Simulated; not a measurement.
# Gd⁵⁸⁺ in 2s2 2p2 3p2: an all-electron calculation

What are the levels of the gadolinium ion Gd58+, how large are its shells, and how does its energy divide?

Method: scalar-relativistic Kohn-Sham, r2SCAN, spin-polarised, spherical densities, finite nucleus; open shells are filled with parallel spins first. Code: a radial shooting solver on a logarithmic mesh, Libxc functionals.

**1. What is computed**

```
element            : gadolinium (Z = 64)
charge             : +58
electrons          : 6
configuration      : 2s2 2p2 3p2
nuclear rms radius : 5.1569 fm
```

The outer shells:

Gd⁵⁸⁺
```
2s [↑↓]
2p [↑ ][↑ ][  ]
3p [↑ ][↑ ][  ]
```

In the logs a row gives level, spin channel, occupation and eigenvalue; Etot, Ekin, Encl (electron-nucleus), Eh (Hartree) and Exc are energies, all in hartree; err is the last residual, it the number of iterations.

**2. The calculation**

Settings of this run:

```text
Z 64
configuration 2s2 2p2 3p2 3d0 4p0 4f0
relativity scalar-relativistic
functional r2scan,r2scan
spin polarised
nucleus finite rms 5.1569 fm
c 137.035999084
```

Started as:

```
$ python run_ks.py task.json out
```

All runs below come from this command, one after another.

Log:

```text
2s      1   1.0000        -507.60930922
2p      1   2.0000        -481.48869987
3p      1   2.0000        -205.77700549
3d      1   0.0000        -198.08207824
4p      1   0.0000        -112.21076064
4f      1   0.0000        -107.56774125
2s      2   1.0000        -504.46611279
2p      2   0.0000        -472.79500651
3p      2   0.0000        -199.47191218
3d      2   0.0000        -194.40703038
4p      2   0.0000        -109.85938733
4f      2   0.0000        -103.43249281
Etot -2517.4189240348637
Ekin 2683.529987411496
Encl -5310.531608509071
Eh 144.32892782360273
Exc -34.74623076089179
err 2.1769677790175986e-06
it 13
```

Residual by iteration: 2.3e+01, 1.6e+01, 1.3e-01, 1.1e-02, 1.0e-03, 1.5e-03, 1.0e-03, 1.6e-04, 2.1e-05, 1.9e-05, 1.6e-05, 2.2e-06, 2.2e-06.

**3. Orbitals and density**

Radial moments (bohr):

```tsv
level	occupation	energy (eV)	<r>	outermost maximum (interpolated)	90 % within	nodes
2s up	1	-13812.8	0.08786	0.0757	0.135	1
2s down	1	-13727.2	0.08810	0.0759	0.135	1
2p up	2	-13102.0	0.07626	0.0602	0.123	0
2p down	0	-12865.4	0.07754	0.0614	0.125	0
3p up	2	-5599.5	0.1972	0.188	0.291	1
3p down	0	-5427.9	0.1979	0.188	0.293	1
3d up	0	-5390.1	0.1706	0.145	0.258	0
3d down	0	-5290.1	0.1690	0.144	0.256	0
4p up	0	-3053.4	0.3711	0.378	0.527	2
4f up	0	-2927.1	0.3001	0.265	0.435	0
```

The radial density on a logarithmic grid:

```tsv
r (bohr)	4πr²ρ (e/bohr)
0.000784	0.3391
0.00108	0.5736
0.00149	0.9546
0.00205	1.554
0.00282	2.454
0.00388	3.714
0.00535	5.295
0.00736	6.954
0.0101	8.187
0.0140	8.546
0.0192	8.759
0.0265	12.30
0.0365	24.20
0.0502	42.58
0.0692	50.93
0.0953	37.03
0.131	19.84
0.181	14.85
0.249	8.224
0.343	1.502
0.472	0.05927
```

Electron localisation function: r (bohr), ELF and a bar.

```
 0.000784  0.90 ###########################
  0.00108  0.90 ###########################
  0.00149  0.89 ###########################
  0.00205  0.87 ##########################
  0.00282  0.83 #########################
  0.00388  0.76 #######################
  0.00535  0.62 ###################
  0.00736  0.40 ############
   0.0101  0.16 #####
   0.0140  0.05 #
   0.0192  0.02 #
   0.0265  0.05 ##
   0.0365  0.26 ########
   0.0502  0.66 ####################
   0.0692  0.82 ########################
   0.0953  0.62 ###################
    0.131  0.18 #####
    0.181  0.47 ##############
    0.249  0.61 ##################
    0.343  0.22 #######
    0.472  0.01
```

Radial Coulomb (F) and exchange (G) integrals, eV:

```tsv
integral	shells	value
F0	3p, 3p	124.00
F2	3p, 3p	61.974
F0	3p, 2p	163.13
F2	3p, 2p	43.513
G0	3p, 2p	17.103
G2	3p, 2p	19.249
F0	3p, 2s	157.79
G1	3p, 2s	13.820
F0	2p, 2p	324.66
F2	2p, 2p	154.92
```

X-ray form factor f at sin θ/λ (1/Å): 0.05: 6.00, 0.15: 5.98, 0.25: 5.94, 0.4: 5.86, 0.6: 5.69, 1: 5.20, 1.5: 4.42.

**4. What came out**

```
                        quantity                    value
                    total energy       -2517.4189 hartree
exchange-correlation share of it                   1.38 %
                            −T/E                   1.0660
          highest occupied level        3p up, -5599.5 eV
    most extended occupied level  3p up, <r> = 0.197 bohr
 radius at density 0.001 e/bohr³               0.566 bohr
    maxima of the radial density                        2
```

Relativity lifts −T/E to 1.066. This is not the tabulated ground configuration, so its levels and sizes aren't those of the ground state, and no measured value stands beside it.

Timing: the run behind this needed 0.12 s of wall time on one thread (processor not recorded).
